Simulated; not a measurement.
A first try at energies of removing a hydrogen of CHBrClF, SMILES FC(Cl)Br, using the Python package of the program (0.2.0).

Script `chbrclf_bde.py`:
```python
"""X-H bond energies of CHBrClF without relaxation."""

import dft as az
from ase import Atoms


def single_point(molecule, charge=0, unpaired=0):
    calc = (
        molecule.calculation()
        .basis(gaussian="def2-SVPD")
        .functional("R2SCAN0")
        .stress()
    )
    if charge:
        calc = calc.charge(charge)
    if unpaired:
        calc = calc.spin("collinear", total=unpaired)
    report = calc.run(threads=1).report
    if report["published_state_doubts"]:
        print("  doubts:", report["published_state_doubts"])
    return report["free_energy_ev"]

def without(molecule, index):
    rest = az.Crystal.molecule()
    for i, site in enumerate(molecule.cartesian_sites):
        if i != index:
            rest = rest.atom(site.symbol, site.position_ang)
    return rest

atoms = Atoms(["F", "C", "Cl", "Br", "H"], positions=[
    (-0.4372, 0.1576, 1.3244),
    (0.0281, 0.1163, 0.0603),
    (1.3384, -1.0253, 0.0268),
    (-1.2675, -0.422, -1.1913),
    (0.3881, 1.0997, -0.2615),
])
geometry = az.Crystal.molecule_from_ase(atoms)

whole = single_point(geometry, 0)
hydrogen = single_point(az.Crystal.molecule().atom("H", (0, 0, 0)), 0, 1)
print(f"E(molecule) = {whole:.5f} eV, E(H) = {hydrogen:.5f} eV")
for index in [4]:
    radical = single_point(without(geometry, index), 0, 1)
    print(f"H{index}: homolysis {96.485332 * (radical + hydrogen - whole):.1f} kJ/mol")
```

```console
$ python chbrclf_bde.py
Traceback (most recent call last):
  File "chbrclf_bde.py", line 39, in <module>
    whole = single_point(geometry, 0)
  File "chbrclf_bde.py", line 18, in single_point
    report = calc.run(threads=1).report
             ~~~~~~~~^^^^^^^^^^^
  ...
dft.RefusalError: invalid value for `basis.gaussian`: such a run doesn't read output.stress; remove what it names
$ echo $?
1
```
(Library frames cut from the traceback.)

Find the fault and give the corrected script.

The fault: a molecule has no stress. The change:

```diff
--- before
+++ after
@@ -11,3 +11,2 @@
         .functional("R2SCAN0")
-        .stress()
     )
```

The mended script runs so:

```console
$ python chbrclf_bde.py
E(molecule) = -86320.41008 eV, E(H) = -13.58464 eV
H4: homolysis 428.2 kJ/mol
```

What to keep in mind:
- Total energies depend on the basis set; only differences at equal settings carry meaning.
- The geometry is a force-field or estimated start, not a minimum of this method, and the basis set is short of its limit. All parts are taken at fixed geometry, without zero-point energy.
- The spin-orbit lowering of heavy atoms is left out.
- Run time: 27 s on 1 thread of Arm Neoverse V1, with other jobs on the host, peak memory 0.46 GiB.
